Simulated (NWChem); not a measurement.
# CHBFO+ (SMILES [O+]#CBF) at UM06-D3(0)/4-31G (Cartesian functions)

Wanted: a structure relaxation of CHBFO+. 

The results are computed with NWChem 7.3.0.

**1. Starting point**

CHBFO+: 5 atoms, total charge +1, spin state singlet. As SMILES, `[O+]#CBF`. Geometry: a GFN2-xTB relaxation, a rough one for these elements and not checked as a minimum. The run starts from this shape.

Bond lengths: O1–C2 1.103 Å, C2–B3 1.597 Å, B3–F4 1.267 Å, B3–H5 1.177 Å. Angles: O1–C2–B3 170.6°, C2–B3–F4 119.5°, C2–B3–H5 115.9°, F4–B3–H5 124.6°.

**2. A structure relaxation at UM06-D3(0)/4-31G (Cartesian functions)**

File job.nw:

```
start job
title "CHBFO optimise"
memory total 2200 mb
charge 1
geometry units angstrom noautosym
 O      0.493970    -1.218080     1.588380
 C      0.146750    -0.620160     0.729320
 B     -0.132910     0.380610    -0.483230
 F     -1.214410     0.281190    -1.136490
 H      0.706590     1.176430    -0.697970
end
basis
 * library 4-31G
end
dft
 xc m06
 odft
 disp vdw 3
 grid fine
 convergence energy 1e-08
 mulliken
 noprint "final vectors analysis"
end
driver
 maxiter 50
end
task dft optimize
```

Started as:

```
$ nwchem job.nw > job.out
```

Log:

```text
Northwest Computational Chemistry Package (NWChem) 7.3.0
             --------------------------------------------------------

           Job information
           ---------------

    nwchem branch   = 7.3.0
    use scalapack   = T
    input           = job.nw
    prefix          = job.
    data base       = ./job.db
    status          = startup
    nproc           =        1

           Memory information
           ------------------

    heap     =     72089600 doubles =      550.0 Mbytes
    stack    =     72089597 doubles =      550.0 Mbytes
    global   =    144179200 doubles =     1100.0 Mbytes (distinct from heap & stack)
    total    =    288358397 doubles =     2200.0 Mbytes
    verify   = yes
    hardfail = no

           Directory information
           ---------------------

  0 permanent = .
  0 scratch   = .

                                NWChem Input Module
                                -------------------

                                  CHBFO optimise
                                  --------------

 Scaling coordinates for geometry "geometry" by  1.889725989
 (inverse scale =  0.529177249)

          ------
          auto-z
          ------
  no constraints, skipping    0.0000000000000000
  no constraints, skipping    0.0000000000000000

                             Geometry "geometry" -> ""
                             -------------------------

 Output coordinates in angstroms (scale by  1.889725989 to convert to a.u.)

  No.       Tag          Charge          X              Y              Z
 ---- ---------------- ---------- -------------- -------------- --------------
    1 O                    8.0000     0.70277655    -0.94720379     1.45939966
    2 C                    6.0000     0.35555655    -0.34928379     0.60033966
    3 B                    5.0000     0.07589655     0.65148621    -0.61221034
    4 F                    9.0000    -1.00560345     0.55206621    -1.26547034
    5 H                    1.0000     0.91539655     1.44730621    -0.82695034

      Atomic Mass
      -----------

      O                 15.994910
      C                 12.000000
      B                 11.009310
      F                 18.998400
      H                  1.007825

 Effective nuclear repulsion energy (a.u.)      88.9641293900

            Nuclear Dipole moment (a.u.)
            ----------------------------
        X                 Y               Z
 ---------------- ---------------- ----------------
     0.0000000000     0.0000000000     0.0000000000

                                Z-matrix (autoz)
                                --------

 Units are Angstrom for bonds and degrees for angles

      Type          Name      I     J     K     L     M      Value
      ----------- --------  ----- ----- ----- ----- ----- ----------
    1 Stretch                  1     2                       1.10275
    2 Stretch                  2     3                       1.59688
    3 Stretch                  3     4                       1.26739
    4 Stretch                  3     5                       1.17652
    5 Bend                     1     2     3               170.56527
    6 Bend                     2     3     4               119.45009
    7 Bend                     2     3     5               115.94725
    8 Bend                     4     3     5               124.60190
    9 Torsion                  1     2     3     4        -178.20935
   10 Torsion                  1     2     3     5           1.48949

            XYZ format geometry
            -------------------
     5
 geometry
 O                     0.70277655    -0.94720379     1.45939966
 C                     0.35555655    -0.34928379     0.60033966
 B                     0.07589655     0.65148621    -0.61221034
 F                    -1.00560345     0.55206621    -1.26547034
 H                     0.91539655     1.44730621    -0.82695034

 ==============================================================================
                                internuclear distances
 ------------------------------------------------------------------------------
       center one      |      center two      | atomic units |  angstroms
 ------------------------------------------------------------------------------
    2 C                |   1 O                |     2.08389  |     1.10275
    3 B                |   2 C                |     3.01767  |     1.59688
    4 F                |   3 B                |     2.39502  |     1.26739
    5 H                |   3 B                |     2.22330  |     1.17652
 ------------------------------------------------------------------------------
                         number of included internuclear distances:          4
 ==============================================================================

 ==============================================================================
                                 internuclear angles
 ------------------------------------------------------------------------------
        center 1       |       center 2       |       center 3       |  degrees
[... 119 lines left out ...]
  convergence criterion.
[... 42 lines left out ...]
          Convergence Information
[... 43 lines left out ...]
 2-e energy   =     162.916165
[... 55 lines left out ...]
    Exchange-Corr. energy =      -28.410123696815
[... 140 lines left out ...]
          Spatial weights used:  Erf1
[... 51 lines left out ...]
@    0    -237.86888155  0.0D+00  0.07197  0.02716  0.00000  0.00000      8.3
[... 81 lines left out ...]
          Convergence Information
[... 79 lines left out ...]
      One electron energy =     -488.963863520760
[... 105 lines left out ...]
 new step= 0.62                   predicted energy=   -237.872784
[... 99 lines left out ...]
          Spatial weights used:  Erf1
[... 80 lines left out ...]
         Total DFT energy =     -237.872616346273
[... 118 lines left out ...]
          Convergence on energy requested:  1.00D-08
[... 28 lines left out ...]
          Convergence aids based upon iterative change in
[... 104 lines left out ...]
          Convergence on gradient requested:  5.00D-04
[... 95 lines left out ...]
   convergence    iter        energy       DeltaE   RMS-Dens  Diis-err    time
[... 11 lines left out ...]
 Nuclear repulsion energy =       86.992159910780
[... 178 lines left out ...]
          Convergence on density requested:  1.00D-05
[... 28 lines left out ...]
          total energy or number of iterations.
[... 78 lines left out ...]
    Exchange-Corr. energy =      -28.347326631912
[... 140 lines left out ...]
          Spatial weights used:  Erf1
[... 102 lines left out ...]
          Convergence on energy requested:  1.00D-08
[... 28 lines left out ...]
          Convergence aids based upon iterative change in
[... 78 lines left out ...]
           Coulomb energy =      193.645286143328
[... 138 lines left out ...]
            Nuclear Dipole moment (a.u.)
[... 63 lines left out ...]
          Convergence Information
[... 79 lines left out ...]
      One electron energy =     -490.086572135186
[... 118 lines left out ...]
          Convergence on density requested:  1.00D-05
[... 28 lines left out ...]
          total energy or number of iterations.
[... 122 lines left out ...]
          Spatial weights used:  Erf1
[... 80 lines left out ...]
         Total DFT energy =     -237.874353578335
[... 105 lines left out ...]
     step= 1.00 grad=-4.1D-05 hess= 1.0D-05 energy=   -237.874354 mode=downhill
[... 73 lines left out ...]
          Convergence on gradient requested:  5.00D-04
[... 95 lines left out ...]
   convergence    iter        energy       DeltaE   RMS-Dens  Diis-err    time
[... 11 lines left out ...]
 Nuclear repulsion energy =       86.749251808886
[... 141 lines left out ...]
          Convergence Information
[... 102 lines left out ...]
          Convergence on density requested:  1.00D-05
[... 28 lines left out ...]
          total energy or number of iterations.
[... 78 lines left out ...]
    Exchange-Corr. energy =      -28.345057090390
[... 158 lines left out ...]
  The DFT is already converged
[... 42 lines left out ...]
          Spatial weights used:  Erf1
[... 103 lines left out ...]
          Convergence on energy requested:  1.00D-08
[... 28 lines left out ...]
          Convergence aids based upon iterative change in
[... 78 lines left out ...]
           Coulomb energy =      193.538748736994
[... 138 lines left out ...]
            Nuclear Dipole moment (a.u.)
[... 40 lines left out ...]
          Convergence on gradient requested:  5.00D-04
[... 74 lines left out ...]
@    6    -237.87436750 -1.9D-06  0.00019  0.00007  0.00322  0.00589     60.5
[... 77 lines left out ...]
          Convergence Information
[... 80 lines left out ...]
      One electron energy =     -489.855927983921
[... 105 lines left out ...]
 new step= 1.00                   predicted energy=   -237.874368
[... 72 lines left out ...]
          Convergence on density requested:  1.00D-05
[... 28 lines left out ...]
          total energy or number of iterations.
[... 10 lines left out ...]
      Screening Tolerance Information
      -------------------------------
          Density screening/tol_rho:  1.00D-11
          AO Gaussian exp screening on grid/accAOfunc:  18
          CD Gaussian exp screening on grid/accCDfunc:  20
          XC Gaussian exp screening on grid/accXCfunc:  20
          Schwarz screening/accCoul:  1.00D-09

                            NWChem DFT Gradient Module
                            --------------------------

                                  CHBFO optimise

  charge          =   1.00
  wavefunction    = open shell

                         DFT ENERGY GRADIENTS

    atom               coordinates                        gradient
                 x          y          z           x          y          z
   1 O       1.260833  -1.900401   2.819218    0.000003   0.000014   0.000104
   2 C       0.733809  -0.650029   1.172245   -0.000002  -0.000093  -0.000101
   3 B       0.175147   1.342786  -1.243162    0.000050   0.000076   0.000038
   4 F      -1.978775   0.955816  -2.360398   -0.000007   0.000013  -0.000014
   5 H       1.781903   2.811219  -1.606572   -0.000046  -0.000010  -0.000028

                 ----------------------------------------
                 |  Time  |  1-e(secs)   |  2-e(secs)   |
                 ----------------------------------------
                 |  CPU   |       0.00   |       0.89   |
                 ----------------------------------------
                 |  WALL  |       0.00   |       0.89   |
                 ----------------------------------------
  no constraints, skipping    0.0000000000000000

  ---- ---------------- -------- -------- -------- -------- -------- --------
@    7    -237.87436763 -1.3D-07  0.00007  0.00003  0.00060  0.00121     64.1
                                     ok       ok       ok       ok

                                Z-matrix (autoz)
                                --------

 Units are Angstrom for bonds and degrees for angles

      Type          Name      I     J     K     L     M      Value     Gradient
      ----------- --------  ----- ----- ----- ----- ----- ---------- ----------
    1 Stretch                  1     2                       1.12923    0.00007
    2 Stretch                  2     3                       1.68322    0.00005
    3 Stretch                  3     4                       1.30024    0.00001
[... 6 lines of this table left out ...]
   10 Torsion                  1     2     3     5           1.54820    0.00000

      ----------------------
      Optimization converged
      ----------------------

  ---- ---------------- -------- -------- -------- -------- -------- --------
@    7    -237.87436763 -1.3D-07  0.00007  0.00003  0.00060  0.00121     64.1
                                     ok       ok       ok       ok

                                Z-matrix (autoz)
                                --------

 Units are Angstrom for bonds and degrees for angles

      Type          Name      I     J     K     L     M      Value     Gradient
      ----------- --------  ----- ----- ----- ----- ----- ---------- ----------
    1 Stretch                  1     2                       1.12923    0.00007
    2 Stretch                  2     3                       1.68322    0.00005
    3 Stretch                  3     4                       1.30024    0.00001
[... 6 lines of this table left out ...]
   10 Torsion                  1     2     3     5           1.54820    0.00000

                         Geometry "geometry" -> "geometry"
                         ---------------------------------

 Output coordinates in angstroms (scale by  1.889725989 to convert to a.u.)

  No.       Tag          Charge          X              Y              Z
 ---- ---------------- ---------- -------------- -------------- --------------
    1 O                    8.0000     0.66720398    -1.00564901     1.49186609
    2 C                    6.0000     0.38831524    -0.34398081     0.62032532
    3 B                    5.0000     0.09268370     0.71057173    -0.65785324
    4 F                    9.0000    -1.04712263     0.50579617    -1.24906873
    5 H                    1.0000     0.94294246     1.48763295    -0.85016117

      Atomic Mass
      -----------

      O                 15.994910
      C                 12.000000
      B                 11.009310
      F                 18.998400
      H                  1.007825

 Effective nuclear repulsion energy (a.u.)      86.7806034187

            Nuclear Dipole moment (a.u.)
            ----------------------------
        X                 Y               Z
 ---------------- ---------------- ----------------
    -0.6618186668    -0.9758919140     0.5212520414

                Final and change from initial internal coordinates
                --------------------------------------------------

                                Z-matrix (autoz)
                                --------

 Units are Angstrom for bonds and degrees for angles

      Type          Name      I     J     K     L     M      Value       Change
      ----------- --------  ----- ----- ----- ----- ----- ---------- ----------
    1 Stretch                  1     2                       1.12923    0.02648
    2 Stretch                  2     3                       1.68322    0.08634
    3 Stretch                  3     4                       1.30024    0.03285
[... 6 lines of this table left out ...]
   10 Torsion                  1     2     3     5           1.54820    0.05871

 ==============================================================================
                                internuclear distances
 ------------------------------------------------------------------------------
       center one      |      center two      | atomic units |  angstroms
 ------------------------------------------------------------------------------
    2 C                |   1 O                |     2.13394  |     1.12923
    3 B                |   2 C                |     3.18082  |     1.68322
    4 F                |   3 B                |     2.45710  |     1.30024
    5 H                |   3 B                |     2.20681  |     1.16780
 ------------------------------------------------------------------------------
                         number of included internuclear distances:          4
 ==============================================================================

 ==============================================================================
                                 internuclear angles
 ------------------------------------------------------------------------------
        center 1       |       center 2       |       center 3       |  degrees
 ------------------------------------------------------------------------------
    1 O                |   2 C                |   3 B                |   175.24
    2 C                |   3 B                |   4 F                |   113.61
    2 C                |   3 B                |   5 H                |   114.46
    4 F                |   3 B                |   5 H                |   131.93
 ------------------------------------------------------------------------------
                            number of included internuclear angles:          4
 ==============================================================================

 Task  times  cpu:       64.0s     wall:       64.0s
 Total times  cpu:       64.1s     wall:       64.1s
```

It took 65 s on 1 thread of Intel Xeon Platinum 8375C at 2.90GHz (Ice Lake), shared host; peak memory 0.12 GiB.

Steps, from the record of the run:

| step | energy from the first frame kept (eV) | largest force (eV/Å) |
| --- | --- | --- |
| 0 | 0.0000 | 3.7018 |
| 1 | -0.1016 | 1.7144 |
| 2 | -0.1309 | 0.9309 |
| 3 | -0.1481 | 0.1600 |
| 4 | -0.1492 | 0.0355 |
| 5 | -0.1492 | 0.0227 |
| 6 | -0.1493 | 0.0106 |
| 7 | -0.1493 | 0.0071 |

After the run. Bond lengths: O1–C2 1.129 Å, C2–B3 1.683 Å, B3–F4 1.300 Å, B3–H5 1.168 Å. Angles: O1–C2–B3 175.2°, C2–B3–F4 113.6°, C2–B3–H5 114.5°, F4–B3–H5 131.9°.

**3. Summary of results**

At UM06-D3(0)/4-31G (Cartesian functions):

| quantity | value |
| --- | --- |
| total energy at the end | -237.87437 Eh |
| dispersion energy | -0.34 kJ/mol |

What this shows: At the final geometry: Bond lengths: O1–C2 1.129 Å, C2–B3 1.683 Å, B3–F4 1.300 Å, B3–H5 1.168 Å. Angles: O1–C2–B3 175.2°, C2–B3–F4 113.6°, C2–B3–H5 114.5°, F4–B3–H5 131.9°. The optimisation took 8 steps and changed the energy by -0.149 eV. Mulliken charges run from -0.23 on F4 to +0.74 on B3; they depend strongly on the basis.
